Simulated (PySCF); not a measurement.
# C₆H₆F₄: runs on many settings, part 2 of 2

PySCF 2.14.0. Atoms count from 0. The steps go on from the part before.

## Step 5: Indirect couplings: PBE0/cc-pVDZ

What the job is given:

```
{"job": {"kind": "j", "xc": "PBE0", "basis": "cc-pVDZ"}, "charge": 0, "multiplicity": 1}
C      2.971918     0.384016     0.962592
C      1.787997     0.292609     0.141407
C      0.808770     0.224460    -0.545285
C     -0.390606     0.135344    -1.356541
C     -1.555152    -0.449930    -0.556101
F     -2.613535    -0.703133    -1.391973
C     -2.049737     0.510678     0.535204
F     -2.281772     1.742637     0.073270
F     -1.152733     0.625012     1.523738
F     -3.184724     0.081176     1.096276
H      2.691740     0.674973     1.973917
H      3.480360    -0.578705     0.995913
H      3.650623     1.130411     0.552198
H     -0.669713     1.125014    -1.730003
H     -0.213169    -0.519578    -2.214159
H     -1.287866    -1.398554    -0.071864
```

With the program's defaults for keys left out, this is: PBE0/cc-pVDZ indirect spin-spin coupling, non-relativistic, gas phase.

Standard output:

```text
coarse grid: 14584 points
cycle   1  E = -630.7472088185  dE =  1.616e+00  |g| = 1.024e+00  |ddm| = 7.644e+00
cycle   2  E = -630.5450842363  dE =  2.021e-01  |g| = 1.535e+00  |ddm| = 3.931e+00
cycle   3  E = -630.9325557624  dE = -3.875e-01  |g| = 1.166e-01  |ddm| = 2.387e+00
cycle   4  E = -630.9339463565  dE = -1.391e-03  |g| = 9.011e-02  |ddm| = 3.015e-01
cycle   5  E = -630.9357850441  dE = -1.839e-03  |g| = 2.524e-02  |ddm| = 1.414e-01
cycle   6  E = -630.9359452318  dE = -1.602e-04  |g| = 4.229e-03  |ddm| = 4.689e-02
cycle   7  E = -630.9359485336  dE = -3.302e-06  |g| = 1.647e-03  |ddm| = 1.066e-02
final grid: 145896 points
cycle   8  E = -630.9462665717  dE = -4.223e-05  |g| = 9.222e-03  |ddm| = 7.567e-02
cycle   9  E = -630.9462548939  dE =  1.168e-05  |g| = 1.262e-02  |ddm| = 4.114e-02
cycle  10  E = -630.9462846950  dE = -2.980e-05  |g| = 1.107e-03  |ddm| = 2.395e-02
cycle  11  E = -630.9462849462  dE = -2.512e-07  |g| = 2.708e-04  |ddm| = 2.557e-03
cycle  12  E = -630.9462849524  dE = -6.240e-09  |g| = 2.031e-04  |ddm| = 5.623e-04
cycle  13  E = -630.9462849624  dE = -1.002e-08  |g| = 3.285e-05  |ddm| = 2.855e-04
cycle  14  E = -630.9462849626  dE = -2.315e-10  |g| = 8.943e-06  |ddm| = 5.782e-05
converged SCF energy = -630.9462849626

Indirect spin-spin couplings (Hz)
  i      j    bonds     total        FC       PSO       DSO        SD
  0 C    8 F    6     -0.813    -0.784    -0.104     0.071     0.003
  0 C   10 H    1    142.122   140.606     0.888     0.628         -
  0 C   11 H    1    142.214   140.695     0.901     0.618         -
  0 C   12 H    1    141.924   140.407     0.899     0.617         -
  0 C   13 H    4     -1.574    -1.505     0.124    -0.193         -
  0 C   14 H    4     -1.692    -1.620     0.131    -0.204         -
  1 C    5 F    4      1.349     1.879     0.125    -0.244    -0.411
  1 C    8 F    5      3.356     3.730    -1.097     0.203     0.520
  1 C    9 F    5      0.288     0.349     0.129    -0.214     0.024
  1 C   10 H    2    -12.069   -11.912    -0.029    -0.127         -
  1 C   11 H    2    -11.879   -11.708    -0.021    -0.150         -
  1 C   12 H    2    -11.830   -11.675    -0.007    -0.148         -
  1 C   13 H    3      5.229     5.069     0.465    -0.305         -
  1 C   14 H    3      5.624     5.473     0.480    -0.329         -
  1 C   15 H    4     -0.311    -0.271    -0.060     0.020         -
  2 C    5 F    3     18.908    19.473    -0.714    -0.197     0.347
  2 C    7 F    4      0.260     0.103     0.173     0.068    -0.083
  2 C    8 F    4     -0.289     0.185    -0.559     0.343    -0.258
  2 C    9 F    4     -1.077    -0.985     0.155    -0.214    -0.033
  2 C   10 H    3      5.860     5.750     0.461    -0.351         -
  2 C   11 H    3      5.742     5.627     0.476    -0.361         -
  2 C   12 H    3      5.694     5.587     0.464    -0.357         -
  2 C   13 H    2    -11.701   -11.645    -0.116     0.060         -
  2 C   14 H    2    -12.947   -12.875    -0.088     0.015         -
  2 C   15 H    3      1.847     1.655    -0.099     0.291         -
  3 C    5 F    2     34.074    34.276    -1.028     0.111     0.715
  3 C    7 F    3      1.516     2.128    -0.770     0.193    -0.035
  3 C    8 F    3     -1.062    -1.059     0.003     0.089    -0.095
  3 C    9 F    3      5.299     4.681     0.490    -0.294     0.422
  3 C   10 H    4     -1.702    -1.635     0.113    -0.180         -
  3 C   11 H    4     -1.700    -1.636     0.109    -0.173         -
  3 C   12 H    4     -1.718    -1.655     0.106    -0.169         -
  3 C   13 H    1    153.043   151.515     0.402     1.125         -
  3 C   14 H    1    154.972   153.426     0.491     1.055         -
  3 C   15 H    2      0.449     0.457    -0.068     0.060         -
  4 C    5 F    1   -204.850  -246.071    22.281     1.169    17.770
  4 C    7 F    2     31.515    30.235    -0.607     0.213     1.675
  4 C    8 F    2     29.866    32.437    -2.825     0.270    -0.016
  4 C    9 F    2     28.330    28.911    -1.899     0.200     1.118
  4 C   10 H    5      2.241     2.235     0.035    -0.029         -
  4 C   11 H    5      0.469     0.468     0.048    -0.047         -
  4 C   12 H    5      2.948     2.975     0.100    -0.127         -
  4 C   13 H    2     -5.304    -5.357    -0.164     0.218         -
  4 C   14 H    2     -5.396    -5.470    -0.113     0.187         -
  4 C   15 H    1    158.357   157.584    -0.752     1.526         -
  5 F    6 C    2     21.778    25.029    -3.760     0.420     0.089
  5 F    7 F    3    -12.987    -0.812   -10.417     0.101    -1.859
  5 F    8 F    3      3.784    -3.381    -7.978    -1.359    16.503
  5 F    9 F    3    -14.700    -1.009   -15.802     0.471     1.641
  5 F   10 H    6      0.218     0.444     0.394    -0.625     0.006
  5 F   12 H    6      0.545     0.659     0.491    -0.668     0.063
  5 F   13 H    3      0.717    -0.375     1.326     0.134    -0.369
  5 F   14 H    3      5.716     4.808     1.035     0.427    -0.554
  5 F   15 H    2     39.624    35.407     8.150    -0.347    -3.586
  6 C    7 F    1   -258.536  -237.183   -29.633     1.629     6.651
  6 C    8 F    1   -261.917  -243.093   -27.879     1.624     7.432
  6 C    9 F    1   -256.231  -235.197   -29.446     1.609     6.803
  6 C   13 H    3      3.020     2.844    -0.199     0.375         -
  6 C   14 H    3      6.900     6.892     0.215    -0.208         -
  6 C   15 H    2      0.285    -0.017    -0.196     0.498         -
  7 F    8 F    2    137.806   100.818   -10.349     0.062    47.274
  7 F    9 F    2    115.896    98.533   -26.919    -0.001    44.283
  7 F   13 H    4      0.826     0.508    -1.415     1.896    -0.164
  7 F   15 H    3     11.997    12.614     1.273    -1.900     0.010
  8 F    9 F    2    141.238    97.176    -4.940     0.012    48.990
  8 F   10 H    7      2.030     1.844    -0.691     0.879    -0.002
  8 F   11 H    7      0.289     0.429    -0.006    -0.137     0.004
  8 F   12 H    7      0.503     0.661     0.088    -0.248     0.001
  8 F   13 H    4      0.371     0.138     0.671    -0.266    -0.171
  8 F   14 H    4     -2.768    -2.372     0.967    -1.246    -0.118
  8 F   15 H    3     -1.866    -1.964     0.018     0.717    -0.638
  9 F   13 H    4     -0.943    -0.415     0.710    -1.187    -0.051
  9 F   14 H    4      3.016     3.254     1.086    -1.406     0.081
  9 F   15 H    3     -0.601    -1.267     0.726     0.281    -0.341
 10 H   11 H    2    -13.666   -13.142     2.291    -2.815         -
 10 H   12 H    2    -13.883   -13.358     2.290    -2.815         -
 10 H   13 H    5      0.484     0.708     0.440    -0.663         -
 10 H   14 H    5      3.905     4.225     0.661    -0.981         -
 11 H   12 H    2    -13.743   -13.209     2.310    -2.844         -
 11 H   13 H    5      3.654     3.955     0.630    -0.931         -
 11 H   14 H    5      3.251     3.414     0.299    -0.462         -
 12 H   13 H    5      2.992     3.135     0.260    -0.403         -
 12 H   14 H    5      0.500     0.717     0.438    -0.655         -
 12 H   15 H    6     -0.336    -0.152     0.426    -0.610         -
 13 H   14 H    2    -13.634   -13.494     1.507    -1.647         -
 13 H   15 H    3      8.102     8.842     1.652    -2.392         -
 14 H   15 H    3      2.233     2.084     0.222    -0.074         -
```

Run time: 48 s. Hardware: 1 thread of Arm Neoverse V1, shared host; peak memory 0.85 GiB.

The basis is not made for couplings: without tight functions at the nuclei these values are rough.

Beyond four bonds or across contacts, the largest of 1 Hz or more: H10–H14 3.9 Hz, H11–H13 3.7 Hz, C1–F8 3.4 Hz, H11–H14 3.3 Hz.

A choice of the couplings up to four bonds, sorted by the number of bonds, with means over like pairs; isotopes 13C, 19F, 1H:

```csv
pair,bonds,J (Hz),Fermi contact (Hz),dihedral (°)
C6–F7,1,-258.9,-238.5,–
C4–F5,1,-204.8,-246.1,–
C4–H15,1,158.4,157.6,–
C3–H14,1,155.0,153.4,–
C3–H13,1,153.0,151.5,–
C0–H10,1,142.1,140.6,–
F7–F8,2,131.6,98.8,–
F5–H15,2,39.6,35.4,–
C3–F5,2,34.1,34.3,–
C4–F7,2,29.9,30.5,–
F5–C6,2,21.8,25.0,–
H10–H11,2,-13.8,-13.2,–
H13–H14,2,-13.6,-13.5,–
C2–H14,2,-12.9,-12.9,–
C1–H10,2,-11.9,-11.8,–
C2–F5,3,18.9,19.5,-171
H13–H15,3,8.1,8.8,-174
F5–F7,3,-8.0,-1.7,–
C6–H14,3,6.9,6.9,-170
C2–H10,3,5.8,5.7,–
F5–H14,3,5.7,4.8,-51
C1–H14,3,5.6,5.5,–
C1–H13,3,5.2,5.1,–
F7–H15,3,3.2,3.1,–
C3–H10,4,-1.7,-1.6,–
C0–H14,4,-1.7,-1.6,–
C0–H13,4,-1.6,-1.5,–
C1–F5,4,1.3,1.9,–
```

Means hide unlike values in this fixed geometry: F5–F7 from -14.7 to 3.8 Hz; F7–H15 from -1.9 to 12.0 Hz. They hold only if the pairs exchange fast.

The spin-dipole term was solved for some atoms only; pairs without it lack that part.

The response was solved for the nuclei of F, H alone, so couplings that need other nuclei can be missing.

Joined with the shifts from before (PBE0/pcSseg-1, unscaled), the couplings predict the line list below for 300 MHz.

¹H NMR δ 4.85 (m, 1H), 3.10 (ddq, J = 13.6, 8.1, 2.4 Hz, 1H), 2.89 (d of d of quint, J = 13.6, 5.7, 2.5 Hz, 1H), 1.99 (t, J = 2.5 Hz, 3H).

## Step 6: Shielding tensors: OLYP/STO-3G in cyclohexane

Settings changed since step 5:

```diff
@@ -1,2 +1,2 @@
-{"job": {"kind": "j", "xc": "PBE0", "basis": "cc-pVDZ"}, "charge": 0, "multiplicity": 1}
+{"job": {"kind": "nmr", "xc": "OLYP", "basis": "STO-3G", "solvent": "cyclohexane", "pop": false}, "charge": 0, "multiplicity": 1}
 C      2.971918     0.384016     0.962592
```

With the program's defaults for keys left out, this is: GIAO OLYP/STO-3G NMR shielding, non-relativistic, IEF-PCM cyclohexane.

Standard output:

```text
coarse grid: 14584 points
cycle   1  E = -622.7238883374  dE =  1.633e+00  |g| = 8.169e-01  |ddm| = 5.431e+00
cycle   2  E = -622.4354655090  dE =  2.884e-01  |g| = 1.372e+00  |ddm| = 2.778e+00
cycle   3  E = -622.9371683527  dE = -5.017e-01  |g| = 1.073e-01  |ddm| = 1.741e+00
cycle   4  E = -622.9378513754  dE = -6.830e-04  |g| = 1.013e-01  |ddm| = 2.277e-01
cycle   5  E = -622.9401814660  dE = -2.330e-03  |g| = 4.362e-02  |ddm| = 1.350e-01
cycle   6  E = -622.9407156342  dE = -5.342e-04  |g| = 4.275e-03  |ddm| = 5.001e-02
cycle   7  E = -622.9407220156  dE = -6.381e-06  |g| = 7.270e-04  |ddm| = 7.300e-03
final grid: 145896 points
cycle   8  E = -622.8756217179  dE = -1.489e-05  |g| = 8.041e-03  |ddm| = 2.765e-02
cycle   9  E = -622.8756027597  dE =  1.896e-05  |g| = 1.155e-02  |ddm| = 2.450e-02
cycle  10  E = -622.8756389500  dE = -3.619e-05  |g| = 2.604e-03  |ddm| = 1.480e-02
cycle  11  E = -622.8756407857  dE = -1.836e-06  |g| = 4.416e-04  |ddm| = 2.990e-03
cycle  12  E = -622.8756408406  dE = -5.484e-08  |g| = 9.386e-05  |ddm| = 5.820e-04
cycle  13  E = -622.8756408433  dE = -2.755e-09  |g| = 1.309e-05  |ddm| = 1.488e-04
cycle  14  E = -622.8756408434  dE = -5.548e-11  |g| = 4.136e-06  |ddm| = 2.598e-05
converged SCF energy = -622.8756408434

GIAO shielding tensors (ppm)
atom      isotropic    diamagn.    paramagn.     s11        s22        s33       span
  0 C      217.960     245.188     -27.228    211.281    211.360    231.238     19.957
  1 C      168.506     267.672     -99.166    116.581    117.871    271.067    154.486
  2 C      172.422     267.511     -95.089    120.067    121.278    275.921    155.854
  3 C      208.684     244.778     -36.094    197.329    208.870    219.854     22.524
  4 C      168.961     249.515     -80.554    144.898    157.511    204.475     59.576
  5 F      416.793     450.531     -33.738    372.419    427.673    450.288     77.869
  6 C      136.438     255.831    -119.393    109.149    147.289    152.877     43.728
  7 F      376.280     454.141     -77.861    328.700    388.701    411.438     82.737
  8 F      368.247     457.837     -89.590    324.749    382.068    397.924     73.175
  9 F      372.043     451.938     -79.895    325.147    386.923    404.059     78.912
 10 H       31.619      30.437       1.181     26.197     29.790     38.869     12.672
 11 H       31.655      29.396       2.259     26.535     28.918     39.512     12.977
 12 H       31.633      28.452       3.180     26.482     28.823     39.593     13.112
 13 H       31.186      30.285       0.901     26.349     29.607     37.602     11.252
 14 H       31.179      29.767       1.412     25.010     29.274     39.254     14.244
 15 H       30.239      32.294      -2.055     27.148     28.565     35.005      7.857
```

Run time: 6.5 s. Hardware: 1 thread of Arm Neoverse V1, shared host.

In short: σ C6 136.4, C1 168.5, C4 169.0, C2 172.4, H15 30.24, H14 31.18 ppm.

## Step 7: Comparing the runs: NMR shifts

Isotropic shieldings (ppm) of some atoms, chosen among heavy atoms and hydrogens apart, means over like atoms, with basis size and wall time:

```csv
run,C6,C4,C1,C2,H15,H13,F7,functions,time
PBE0/pcSseg-1,54.4,94.2,98.1,110.5,26.86,28.62,262.6,200,39 s
OLYP/STO-3G in cyclohexane,136.4,169.0,168.5,172.4,30.24,31.19,372.2,56,6.5 s
```

## Step 8: Summary of results

What follows sums up all 2 parts.

```
                                                                  quantity                                            value
                                    ¹³C shifts against TMS (PBE0/pcSseg-1)           132.5, 92.7, 88.8, 76.5, 23.2, 4.4 ppm
    ¹H shifts against TMS (PBE0/pcSseg-1, means over atoms taken as alike)                       4.85, 3.10, 2.89, 1.99 ppm
 ¹⁹F shifts against CFCl3 (PBE0/pcSseg-1, means over atoms taken as alike)                                -91.7, -220.9 ppm
potential on the surface of density 0.002 e/bohr³, 1st and 99th percentile                               -0.74 V and 1.16 V
                                           lowest singlet (PBE0/def2-SVPD)                      6.63 eV (187 nm), f = 0.000
                                  brightest single state of those computed                      state 5, 7.08 eV, f = 0.008
                                                            lowest triplet                                          5.44 eV
                              largest coupling of the table (PBE0/cc-pVDZ)  ¹J(C,F) C6–F7, -258.9 Hz (mean over like pairs)
                        range of the shielding of F7 (with its like atoms)                               262.6 to 372.2 ppm
                                             property runs in this session  5, of which 0 failed and 2 gave unsound results
```

What this shows: Single values in the summary come from the first sound run of each kind (PBE0/pcSseg-1; PBE0/def2-SVPD; PBE0/cc-pVDZ), which need not be the best level. The most deshielded hydrogen is H15 (hydrogen on an sp3 CH bonded to F), at 4.85 ppm: its carbon carries F, which withdraws density. The lowest singlet, at 6.63 eV, is HOMO→LUMO+2 0.45, HOMO−1→LUMO+2 0.15 and is dark; of the 6 states computed, the strongest absorption comes from state 5 at 7.08 eV. The lowest triplet lies 1.20 eV below the lowest singlet (triplets in Tamm-Dancoff, singlets in full TDDFT). Of the pairs tabulated at PBE0/cc-pVDZ, C6–F7 (mean over like pairs) couples most strongly (-258.9 Hz; Fermi contact -238.5 Hz). Couplings across rotatable bonds belong to this one conformer; where others are populated, the observed values are averages. Density functionals describe couplings to fluorine poorly, F–F couplings above all, so those rows are rough. Across the 2 runs the shielding of F7 (with its like atoms) moves most, between 262.6 (PBE0/pcSseg-1) and 372.2 ppm (OLYP/STO-3G in cyclohexane). A minimal basis is unusable for shieldings, so that end is no result. Couplings from bases without tight functions are rough.
